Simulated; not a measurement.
# Sn3PbO4: the cell at several levels of theory, part 2 of 2

The system is Sn3PbO4 in the litharge host structure, a generated structure that needn't be the ground state.

Plane waves.

### Step 3. Relaxing with r2SCAN+rVV10

It starts from the cell of step 2.

input.yaml reads:

```yaml
crystal:
  lattice:
    - [3.8883512966, 0.0, 0.0]
    - [0.0, 7.7415808223, 0.0]
    - [0.0, 0.0, 4.8348088987]
  atoms:
    - { symbol: Sn, position: [0.5, 0.0, 0.7647061969] }
    - { symbol: Sn, position: [0.0, 0.247924694, 0.2342731311] }
    - { symbol: O, position: [0.5, 0.2407247743, 0.0085350631] }
    - { symbol: O, position: [0.0, 0.0, 0.0008050429] }
    - { symbol: Pb, position: [0.5, 0.5, 0.7370853757] }
    - { symbol: Sn, position: [0.0, 0.752075306, 0.2342731311] }
    - { symbol: O, position: [0.5, 0.7592752257, 0.0085350631] }
    - { symbol: O, position: [0.0, 0.5, 0.0117869961] }
kpoints:
  mp_grid: { grid: [6, 4, 6] }
hamiltonian:
  xc: r2scan
  dispersion: rvv10
scf:
  occupations: { method: fermi_dirac, width: 0.02 }
relax:
  f_tol: 0.005
  cell: {}
output:
  write_density: true
  write_potential: true
  elf: true
  volumetric_format: npy
```

Started as:

```console
$ dft run input.yaml --threads 2 --pin off --max-ram 20275MiB --backend cpu --events-out ev --progress --plain --runs-dir out
```

Standard output:

```text
Engine: dft, x86_64-unknown-linux-gnu
Pseudopotentials: kind: paw
Pseudopotential: Sn, paw, valence charge 14, recommended cutoff 500 eV (meta_gga), Sn.paw
Pseudopotential: O, paw, valence charge 6, recommended cutoff 500 eV (meta_gga), O.paw
Pseudopotential: Pb, paw, valence charge 14, recommended cutoff 500 eV (meta_gga), Pb.paw
Functional definition: r2SCAN+rVV10
  parameter k0 = 0.174
  parameter k1 = 0.065
  parameter a1 = 4.9479
  exchange = r2scan_x(k0 = k0, k1 = k1, a1 = a1)
  correlation = r2scan_c + rvv10(11.95, 0.0093)
Crystal: 8 atoms, lattice volume = 145.537 Å³
Basis set: ecut = 500 eV, 3671 PW (Γ), exchange–correlation on 128×256×160 points (64 copies of the dense FFT grid, shifted against one another)
Bands: 48, of which v1, the nominal top of the filled ones, is band 40 counted from 1 (39 counted from 0)
Symmetry: 4 space group operations
Space group: Pmm2 (ITA 25), of the structure as read, at distance tolerance 5.3e-5 Å
k-points: 48 of 144 (time reversal used)
Non-local potential: Sn, projectors of the file, l = 0: 2, l = 1: 2, l = 2: 2, l = 3: 2
Non-local potential: O, projectors of the file, l = 0: 2, l = 1: 2, l = 2: 1
Non-local potential: Pb, projectors of the file, l = 0: 2, l = 1: 2, l = 2: 2, l = 3: 2
PAW form: soft (Blöchl's): semilocal exchange-correlation on the pseudo side does not see the compensation charge
rVV10 density: all electrons in the spheres
PAW frozen core: Sn, regenerated for the run's functional (the file was generated under x = pbe(κ = 0.804, μ = 0.2195149727645171), c = pbe(β = 0.06672455060314922))
PAW frozen core: O, regenerated for the run's functional (the file was generated under x = pbe(κ = 0.804, μ = 0.2195149727645171), c = pbe(β = 0.06672455060314922))
PAW frozen core: Pb, regenerated for the run's functional (the file was generated under x = pbe(κ = 0.804, μ = 0.2195149727645171), c = pbe(β = 0.06672455060314922))
PAW one-centre angular grid: Sn, 590 points (default); XC on 249 of its mesh's 2787 points in the sphere
PAW one-centre angular grid: O, 302 points (default); XC on 160 Gauss nodes
PAW one-centre angular grid: Pb, 590 points (default); XC on 160 Gauss nodes
Initial density: superposition of atomic densities (neutral atoms: chi_scale 0, normalization atom), corrected by the library's trained network
Initial wavefunctions: pseudopotential atomic-orbital guess
Functional: x = r2scan, c = r2scan + rvv10(b = 11.95, C = 0.0093); τ floored in thin density (d = 2e-4 eV/Å³)
SCF iter   1: F=—  HF=-32301.203714 eV  |F-HF|=—  |Δ(HF+E_count)|=         —  Δρ=7.47e-3  dr2=6.54e-2  dr2_τ=1.92e-1  ethr=1.77e-3  ⟨swp⟩=7.3  Hψ=9387  notcnv=0
preconditioner: auto → Resta (q_TF=auto, 2.469 Å⁻¹)  ε∞=3.3  [insulator: Δε(μ)=0.429 eV  Ē_g=18.215 eV  σ=0.020 eV  W_gap=1.00  n_scr=38 (ndim 8)  ℏωp=27.5 eV  f_vac=0.020  D(μ)=0.00/eV (n_scr^D=0)  ε∞_Penn≈3.3]
SCF iter   2: F=—  HF=-32301.349747 eV  |F-HF|=—  |Δ(HF+E_count)|=   1.46e-1  Δρ=4.62e-3  dr2=2.04e-2  dr2_τ=9.95e-4  ethr=8.17e-5  ⟨swp⟩=3.0  Hψ=4340  notcnv=0  defer=143
SCF iter   3: F=—  HF=-32301.349477 eV  |F-HF|=—  |Δ(HF+E_count)|=   2.69e-4  Δρ=7.08e-4  dr2=5.43e-4  dr2_τ=7.76e-5  ethr=2.55e-5  ⟨swp⟩=3.0  Hψ=4297  notcnv=0  defer=143
SCF iter   4: F=—  HF=-32301.349690 eV  |F-HF|=—  |Δ(HF+E_count)|=   2.13e-4  Δρ=5.72e-4  dr2=4.73e-4  dr2_τ=5.24e-5  ethr=6.78e-7  ⟨swp⟩=2.0  Hψ=4311  notcnv=0  defer=143
SCF iter   5: F=—  HF=-32301.349615 eV  |F-HF|=—  |Δ(HF+E_count)|=   7.55e-5  Δρ=1.51e-4  dr2=2.79e-5  dr2_τ=2.61e-6  ethr=5.92e-7  ⟨swp⟩=2.0  Hψ=3233  notcnv=0  defer=143
SCF iter   6: F=—  HF=-32301.349574 eV  |F-HF|=—  |Δ(HF+E_count)|=   4.01e-5  Δρ=6.44e-5  dr2=6.14e-6  dr2_τ=6.09e-7  ethr=3.49e-8  ⟨swp⟩=2.0  Hψ=3326  notcnv=0  defer=143
SCF iter   7: F=—  HF=-32301.349574 eV  |F-HF|=—  |Δ(HF+E_count)|=   1.59e-7  Δρ=2.20e-5  dr2=6.10e-7  dr2_τ=7.18e-8  ethr=7.68e-9  ⟨swp⟩=2.0  Hψ=3289  notcnv=0  defer=143
SCF iter   8: F=-32301.349574 eV  HF=-32301.349574 eV  |F-HF|=1.40e-8  |Δ(HF+E_count)|=   9.52e-8  Δρ=8.36e-6  dr2=9.72e-8  dr2_τ=1.04e-8  ethr=1.25e-10  ⟨swp⟩=10.4  Hψ=15600  notcnv=0
SCF 1 converged in 8 iterations: F = -32301.349574 eV  dr2 = 9.72e-8
relax step   1: F+E_penalty+E_count = -32301.34957437 eV  Δ(F+E_penalty+E_count) = +0.000e0 eV  max|allowed force component| = 5.241e-1 eV/Å  Δτ_max = 0.0000 Å  P = -2.978 GPa  Ω = 145.537 Å³  (8 SCF iters, dr2 threshold 1.00e-7 eV, accepted)
Crystal: 8 atoms, lattice volume = 143.180 Å³
Basis set: ecut = 500 eV, 3621 PW (Γ), exchange–correlation on 128×256×160 points (64 copies of the dense FFT grid, shifted against one another)
rVV10 density: all electrons in the spheres
Initial density: handed on by an earlier stage of this run
Initial wavefunctions: those handed on with the density
iter 1 solved again at ethr=2.21e-5 eV; its pass at ethr=3.10e-3 eV (dr2=1.77e-2 eV) is discarded
SCF iter   1: F=—  HF=-32301.286590 eV  |F-HF|=—  |Δ(HF+E_count)|=         —  Δρ=3.74e-3  dr2=1.70e-2  dr2_τ=8.86e-2  ethr=2.21e-5  ⟨swp⟩=3.1  Hψ=12496  notcnv=0  defer=1
preconditioner: auto → Resta (q_TF=auto, 2.476 Å⁻¹)  ε∞=3.3  [insulator: Δε(μ)=0.516 eV  Ē_g=18.419 eV  σ=0.020 eV  W_gap=1.00  n_scr=38 (ndim 8)  ℏωp=27.8 eV  f_vac=0.014  D(μ)=0.00/eV (n_scr^D=0)  ε∞_Penn≈3.3]
SCF iter   2: F=—  HF=-32301.385715 eV  |F-HF|=—  |Δ(HF+E_count)|=   9.91e-2  Δρ=2.35e-3  dr2=8.44e-3  dr2_τ=2.12e-4  ethr=2.13e-5  ⟨swp⟩=4.2  Hψ=5664  notcnv=0  defer=2
SCF iter   3: F=—  HF=-32301.385069 eV  |F-HF|=—  |Δ(HF+E_count)|=   6.46e-4  Δρ=1.42e-3  dr2=2.56e-3  dr2_τ=3.51e-4  ethr=1.05e-5  ⟨swp⟩=2.2  Hψ=3897  notcnv=0  defer=2
SCF iter   4: F=—  HF=-32301.384547 eV  |F-HF|=—  |Δ(HF+E_count)|=   5.21e-4  Δρ=4.20e-4  dr2=2.24e-4  dr2_τ=3.31e-5  ethr=3.20e-6  ⟨swp⟩=2.0  Hψ=3725  notcnv=0  defer=2
SCF iter   5: F=—  HF=-32301.384498 eV  |F-HF|=—  |Δ(HF+E_count)|=   4.97e-5  Δρ=2.26e-4  dr2=6.13e-5  dr2_τ=3.66e-6  ethr=2.79e-7  ⟨swp⟩=2.0  Hψ=3463  notcnv=0  defer=2
SCF iter   6: F=—  HF=-32301.384499 eV  |F-HF|=—  |Δ(HF+E_count)|=   1.44e-6  Δρ=4.10e-5  dr2=2.38e-6  dr2_τ=1.92e-7  ethr=7.66e-8  ⟨swp⟩=2.0  Hψ=3343  notcnv=0  defer=2
SCF iter   7: F=—  HF=-32301.384500 eV  |F-HF|=—  |Δ(HF+E_count)|=   5.93e-7  Δρ=3.72e-5  dr2=1.85e-6  dr2_τ=2.16e-7  ethr=1.00e-9  ⟨swp⟩=11.3  Hψ=17676  notcnv=0
SCF iter   8: F=-32301.384499 eV  HF=-32301.384499 eV  |F-HF|=9.82e-9  |Δ(HF+E_count)|=   3.21e-7  Δρ=8.15e-6  dr2=8.24e-8  dr2_τ=7.45e-9  ethr=1.00e-9  ⟨swp⟩=8.9  Hψ=16687  notcnv=0
SCF 2 converged in 8 iterations: F = -32301.384499 eV  dr2 = 8.24e-8
relax step   2: F+E_penalty+E_count = -32301.38449946 eV  Δ(F+E_penalty+E_count) = -3.493e-2 eV  max|allowed force component| = 4.386e-1 eV/Å  Δτ_max = 0.0348 Å  P = +0.791 GPa  Ω = 143.180 Å³  energy of the carried Pulay correction = +6.148e-4 eV  (8 SCF iters, dr2 threshold 8.00e-7 eV, accepted)
Crystal: 8 atoms, lattice volume = 141.181 Å³
Basis set: ecut = 500 eV, 3567 PW (Γ), exchange–correlation on 128×256×160 points (64 copies of the dense FFT grid, shifted against one another)
rVV10 density: all electrons in the spheres
iter 1 solved again at ethr=1.04e-5 eV; its pass at ethr=3.10e-3 eV (dr2=8.35e-3 eV) is discarded
SCF iter   1: F=—  HF=-32301.338814 eV  |F-HF|=—  |Δ(HF+E_count)|=         —  Δρ=3.06e-3  dr2=8.29e-3  dr2_τ=7.81e-2  ethr=1.04e-5  ⟨swp⟩=2.9  Hψ=12106  notcnv=0
preconditioner: auto → Resta (q_TF=auto, 2.482 Å⁻¹)  ε∞=3.3  [insulator: Δε(μ)=0.267 eV  Ē_g=18.378 eV  σ=0.020 eV  W_gap=1.00  n_scr=38 (ndim 8)  ℏωp=28.0 eV  f_vac=0.015  D(μ)=0.00/eV (n_scr^D=0)  ε∞_Penn≈3.3]
SCF iter   2: F=—  HF=-32301.395496 eV  |F-HF|=—  |Δ(HF+E_count)|=   5.67e-2  Δρ=1.47e-3  dr2=1.87e-3  dr2_τ=8.97e-5  ethr=1.04e-5  ⟨swp⟩=3.2  Hψ=5109  notcnv=0
SCF iter   3: F=—  HF=-32301.395490 eV  |F-HF|=—  |Δ(HF+E_count)|=   6.20e-6  Δρ=4.96e-4  dr2=2.26e-4  dr2_τ=1.71e-5  ethr=2.34e-6  ⟨swp⟩=2.7  Hψ=4183  notcnv=0
SCF iter   4: F=—  HF=-32301.395496 eV  |F-HF|=—  |Δ(HF+E_count)|=   6.45e-6  Δρ=1.40e-4  dr2=2.76e-5  dr2_τ=2.91e-6  ethr=2.82e-7  ⟨swp⟩=2.0  Hψ=3410  notcnv=0
SCF iter   5: F=—  HF=-32301.395498 eV  |F-HF|=—  |Δ(HF+E_count)|=   1.75e-6  Δρ=9.13e-5  dr2=1.16e-5  dr2_τ=1.32e-6  ethr=3.45e-8  ⟨swp⟩=2.0  Hψ=3504  notcnv=0
SCF iter   6: F=-32301.395497 eV  HF=-32301.395497 eV  |F-HF|=2.20e-7  |Δ(HF+E_count)|=   1.21e-6  Δρ=2.09e-5  dr2=7.27e-7  dr2_τ=3.52e-8  ethr=1.00e-9  ⟨swp⟩=9.1  Hψ=17140  notcnv=0
SCF 3 converged in 6 iterations: F = -32301.395497 eV  dr2 = 7.27e-7
relax step   3: F+E_penalty+E_count = -32301.39549677 eV  Δ(F+E_penalty+E_count) = -1.100e-2 eV  max|allowed force component| = 1.057e-1 eV/Å  Δτ_max = 0.0436 Å  P = +0.264 GPa  Ω = 141.181 Å³  energy of the carried Pulay correction = +1.144e-3 eV  (6 SCF iters, dr2 threshold 8.00e-7 eV, accepted)
[... 13 lines left out ...]
relax step   4: F+E_penalty+E_count = -32301.39791929 eV  Δ(F+E_penalty+E_count) = -2.423e-3 eV  max|allowed force component| = 3.938e-2 eV/Å  Δτ_max = 0.0147 Å  P = -0.103 GPa  Ω = 142.879 Å³  energy of the carried Pulay correction = +6.940e-4 eV  (7 SCF iters, dr2 threshold 6.98e-7 eV, accepted)
[... 10 lines left out ...]
relax step   5: F+E_penalty+E_count = -32301.39816631 eV  Δ(F+E_penalty+E_count) = -2.470e-4 eV  max|allowed force component| = 2.421e-2 eV/Å  Δτ_max = 0.0012 Å  P = -0.019 GPa  Ω = 142.793 Å³  energy of the carried Pulay correction = +7.167e-4 eV  (5 SCF iters, dr2 threshold 9.69e-8 eV, accepted)
[... 11 lines left out ...]
relax step   6: F+E_penalty+E_count = -32301.39833344 eV  Δ(F+E_penalty+E_count) = -1.671e-4 eV  max|allowed force component| = 2.076e-3 eV/Å  Δτ_max = 0.0040 Å  P = -0.000 GPa  Ω = 142.744 Å³  energy of the carried Pulay correction = +7.295e-4 eV  (6 SCF iters, dr2 threshold 3.66e-8 eV, accepted)
rVV10 density: all electrons in the spheres
Initial wavefunctions: pseudopotential atomic-orbital guess (no wavefunctions were taken with the density)
iter 1 solved again at ethr=1.50e-7 eV; its pass at ethr=3.10e-3 eV (dr2=1.20e-4 eV) is discarded
SCF iter   1: F=—  HF=-32301.397601 eV  |F-HF|=—  |Δ(HF+E_count)|=         —  Δρ=5.33e-5  dr2=3.63e-7  dr2_τ=1.53e-6  ethr=1.50e-7  ⟨swp⟩=3.7  Hψ=15827  notcnv=0
preconditioner: auto → Resta (q_TF=auto, 2.477 Å⁻¹)  ε∞=3.3  [insulator: Δε(μ)=0.385 eV  Ē_g=18.362 eV  σ=0.020 eV  W_gap=1.00  n_scr=38 (ndim 8)  ℏωp=27.8 eV  f_vac=0.017  D(μ)=0.00/eV (n_scr^D=0)  ε∞_Penn≈3.3]
SCF iter   2: F=—  HF=-32301.397544 eV  |F-HF|=—  |Δ(HF+E_count)|=   5.64e-5  Δρ=2.75e-5  dr2=9.94e-8  dr2_τ=2.03e-7  ethr=4.53e-10  ⟨swp⟩=2.8  Hψ=4379  notcnv=0
SCF iter   3: F=—  HF=-32301.397545 eV  |F-HF|=—  |Δ(HF+E_count)|=   4.96e-7  Δρ=4.79e-6  dr2=2.30e-8  dr2_τ=3.94e-9  ethr=1.24e-10  ⟨swp⟩=2.0  Hψ=3504  notcnv=0
SCF iter   4: F=—  HF=-32301.397545 eV  |F-HF|=—  |Δ(HF+E_count)|=   3.74e-9  Δρ=7.53e-7  dr2=3.60e-10  dr2_τ=7.55e-11  ethr=2.88e-11  ⟨swp⟩=2.0  Hψ=3260  notcnv=0
SCF iter   5: F=—  HF=-32301.397545 eV  |F-HF|=—  |Δ(HF+E_count)|=  3.86e-10  Δρ=3.06e-7  dr2=9.95e-11  dr2_τ=1.69e-11  ethr=1.00e-12  ⟨swp⟩=8.7  Hψ=12571  notcnv=0
SCF iter   6: F=-32301.397545 eV  HF=-32301.397545 eV  |F-HF|=7.28e-12  |Δ(HF+E_count)|=  1.09e-11  Δρ=1.26e-7  dr2=1.90e-11  dr2_τ=2.95e-12  ethr=1.00e-12  ⟨swp⟩=7.2  Hψ=11128  notcnv=0
SCF 7 converged in 6 iterations: F = -32301.397545 eV  dr2 = 1.90e-11
relax step   7: F+E_penalty+E_count = -32301.39754498 eV  Δ(F+E_penalty+E_count) = +7.885e-4 eV  max|allowed force component| = 2.005e-3 eV/Å  Δτ_max = 0.0000 Å  P = +0.004 GPa  Ω = 142.744 Å³  stress off target by 1.27e-2 GPa  SCF on the basis re-selected at this cell (its energy is not comparable with the rows above)  (6 SCF iters)
basis re-selected at this cell: Δ(F+E_penalty+E_count) = +7.885e-4 eV, ΔP = +0.004 GPa vs the last step (what re-selecting the basis moved, of the pressure what is left beyond the Pulay correction that the steps carried, after the strain that the cell walked since its last selection, with what the two solves' SCF thresholds leave and, on support functions, any second-order correction that the steps lacked; it is no measure of the basis error at this ecutwfc). This SCF's stress stands 1.27e-2 GPa from its target on what of the cell is left free (relax.cell.stress_tol is 5.00e-2 GPa) and its largest allowed force component is 2.00e-3 eV/Å (relax.f_tol is 5.00e-3 eV/Å): within both
SCF converged after 6 iterations
Free energy (F): -32301.397545 eV
Harris-Foulkes:  -32301.397545 eV  (|F-HF|=7.28e-12)
Internal energy: -32301.397544 eV  (E = F + TS)
E sigma→0 (E₀):  -32301.397545 eV
Entropy (-TS):   -0.000001 eV (-0.000 meV/atom)
Fermi energy:    9.982903 eV
--- Per-component energies (eV) ---
  E_band       = -373.013164
  E_kinetic    = 1554.268882
  E_local      = -5526.202759  (includes V_loc(G=0)·N_el)
  E_nonlocal   = 444.648830
  E_hartree    = 2781.331323
  E_xc         = -1616.036998
  E_vxc        = -878.530346  (∫ρ·V_xc dr)
  E_paw        = -23554.455323  (= ΣΔE_a)
  E_vpaw       = -1586.534725  (= ΣTr[D̂ρ^β])
  E_aug_tail   = 0.003019  (compensation charges beyond the density's cutoff)
  E_vtau       = 56.671291  (kinetic-family band-sum trace: ∫τ·v_τ [+ j·A + Jᵃ·Aᵃ] dr)
  E_ewald      = -6387.998216
  E_core_change = 3.043698  (= ΣΔE_core)
  E_smearing   = -0.000001  (= −TS)
  E_closure    = -0.000000  (closes the sum)
  Σ components = -32301.397545   (vs F -32301.397545, Δ=0.00e0)
--- Forces (eV/Å), atoms counted from 1 ---
  atom   1  Sn     0.00000000     0.00000000     0.00057778
  atom   2  Sn     0.00000000     0.00001807     0.00033072
  atom   3  O     -0.00000000    -0.00093862     0.00009836
  atom   4  O      0.00000000     0.00000000     0.00135214
  atom   5  Pb     0.00000000     0.00000000    -0.00078168
  atom   6  Sn     0.00000000    -0.00001807     0.00033072
  atom   7  O     -0.00000000     0.00093862     0.00009836
  atom   8  O      0.00000000     0.00000000    -0.00200462
  max |Σ_I F_I| component: 1.78e-6 eV/Å
--- Stress (GPa, compression-positive) ---
        0.012734       0.000000       0.000000
        0.000000      -0.003380       0.000000
        0.000000       0.000000       0.002272
  P = ⅓ Tr σ = 0.0039 GPa (0.039 kbar)
--- Band table (eV; the first three rows and the last of 48) ---
  k-point 0: bands = ["-12.8765", "-12.7274", "-12.6688", "-12.3494", "-12.3426", "-12.3372", "-12.3330", "-12.3272", "-12.3145", "-12.3025", "-12.2665", "-12.2424", "-12.2059", "-12.1743", "-12.1526", "-11.3746", "-10.0669", "-10.0453", "-9.0401", "-7.8205", "-7.8057", "-7.7897", "-7.6545", "-7.4037", "1.1981", "2.1101", "2.2243", "3.0192", "3.4130", "3.5306", "4.7375", "4.7494", "4.7954", "5.1782", "6.3156", "6.5792", "6.6035", "6.7939", "7.1624", "9.7865", "12.2713", "13.2921", "13.3233", "14.7847", "14.7978", "14.9040", "16.0412", "16.0986"]
  k-point 1: bands = ["-12.8747", "-12.7293", "-12.6717", "-12.3494", "-12.3402", "-12.3378", "-12.3355", "-12.3270", "-12.3143", "-12.3032", "-12.2671", "-12.2431", "-12.2039", "-12.1751", "-12.1526", "-11.3651", "-10.0585", "-10.0433", "-9.0409", "-7.8218", "-7.8022", "-7.7893", "-7.6498", "-7.4056", "0.8136", "1.8901", "2.2000", "3.4419", "3.5607", "3.8595", "4.5751", "4.6627", "4.7442", "5.1938", "6.3037", "6.5691", "6.6004", "7.0331", "7.4506", "9.5257", "11.9632", "13.1012", "13.1776", "14.1065", "14.2367", "14.7769", "15.9493", "16.1558"]
  k-point 2: bands = ["-12.8711", "-12.7331", "-12.6772", "-12.3494", "-12.3402", "-12.3389", "-12.3350", "-12.3263", "-12.3138", "-12.3045", "-12.2690", "-12.2442", "-12.2001", "-12.1767", "-12.1524", "-11.3461", "-10.0415", "-10.0394", "-9.0425", "-7.8243", "-7.7949", "-7.7886", "-7.6404", "-7.4094", "0.2714", "1.7429", "2.1468", "3.5008", "3.6222", "4.3119", "4.4624", "4.7577", "5.2260", "5.2587", "6.2776", "6.5567", "6.5932", "7.4413", "7.9446", "8.6431", "11.7216", "12.7540", "12.9426", "13.3635", "13.5125", "14.1607", "15.6894", "15.9247"]
  k-point 47: bands = ["-12.7974", "-12.7495", "-12.7092", "-12.5996", "-12.3493", "-12.3479", "-12.3443", "-12.3408", "-12.2628", "-12.2605", "-12.2504", "-12.2266", "-12.2231", "-12.2050", "-12.1218", "-10.1942", "-9.9944", "-9.8137", "-9.8129", "-7.8348", "-7.7670", "-7.6772", "-7.6362", "-7.3392", "0.8187", "1.2711", "1.3846", "1.4501", "3.7364", "3.8160", "3.8382", "3.9448", "6.2285", "6.4201", "6.5342", "6.5824", "6.6242", "7.8030", "7.8518", "7.8801", "12.6354", "12.8071", "12.9058", "13.1469", "13.7663", "13.9398", "14.0596", "14.0666"]
--- Relaxed structure (6 steps of the walk, 6 accepted, 1 SCFs on fresh bases) ---
  F+E_penalty+E_count = -32301.39754498 eV   max|allowed force component| = 2.005e-3 eV/Å   (the final SCF, on the basis selected at the relaxed cell)
  cell:  # Å, volume = 142.7439 Å³
    - [3.8419994273917175, 0.0, 0.0]
    - [0.0, 7.647141599882749, 0.0]
    - [0.0, 0.0, 4.858486435173129]
  atoms:
    - { symbol: Sn, position: [0.5000000000000001, -7.002459816491274e-21, 0.769947911596339] }
    - { symbol: Sn, position: [-1.4820532060748123e-34, 0.24905602262748414, 0.2307392557733007] }
    - { symbol: O, position: [0.5000000000000001, 0.24059925652523376, 0.009193931513098403] }
    - { symbol: O, position: [-9.867456071777472e-35, -7.002459816491274e-21, 0.0028765750985150023] }
    - { symbol: Pb, position: [0.5000000000000001, 0.5000000000000001, 0.7372061594890298] }
    - { symbol: Sn, position: [-4.914380082806819e-35, 0.750943977372516, 0.2307392557733007] }
    - { symbol: O, position: [0.5000000000000001, 0.7594007434747663, 0.009193931513098403] }
    - { symbol: O, position: [-9.867456071777472e-35, 0.5000000000000001, 0.010102979243318246] }
```

Run time: 3 min. Hardware: 2 threads of AMD EPYC 7R13 (Zen 3), shared host; peak memory 1.1 GiB.

The path of the relaxation:

```
step  energy change (meV/atom)  largest force (eV/Å)  pressure (GPa)  volume (Å³/atom)
   1                       0.0                0.5241           -2.98            18.192
   2                      -4.4                0.4386            0.79            17.897
   3                      -5.7                0.1057            0.26            17.648
   4                      -6.0                0.0394           -0.10            17.860
   5                      -6.1                0.0242           -0.02            17.849
   6                      -6.1                0.0021            0.00            17.843
   7                      -6.0                0.0020            0.00            17.843
```

Step 7 solves the same cell on a plane-wave basis chosen anew, so the energy can jump there without a move.

The table lists every geometry solved, with passes on a fresh basis, whose energies don't compare exactly with the rows above.

|  | before | after | change |
| --- | --- | --- | --- |
| a (Å) | 3.888 | 3.842 | -1.19 % |
| b (Å) | 7.742 | 7.647 | -1.22 % |
| c (Å) | 4.835 | 4.858 | +0.49 % |
| volume (Å³/atom) | 18.192 | 17.843 | -1.92 % |
| shortest distance (Å) | 2.205 | 2.176 | -1.31 % |
| space group | Pmm2 | Pmm2 | same |

### Step 4. All levels compared

The summary covers parts 1 to 2.

| level | a (Å) | b (Å) | c (Å) | volume (Å³/atom) | space group | SCF geometries |
| --- | --- | --- | --- | --- | --- | --- |
| PBE-D3(BJ) | 3.888 | 7.742 | 4.835 | 18.192 | Pmm2 | 11 |
| r2SCAN+rVV10 | 3.842 | 7.647 | 4.858 | 17.843 | Pmm2 | 7 |

In words: From the start to the first minimum the volume moved by +0.9 %. The volume runs from r2SCAN+rVV10 (least) to PBE-D3(BJ) (most), a spread of 2.0 %, or 0.6 % in length if all axes shared it alike.
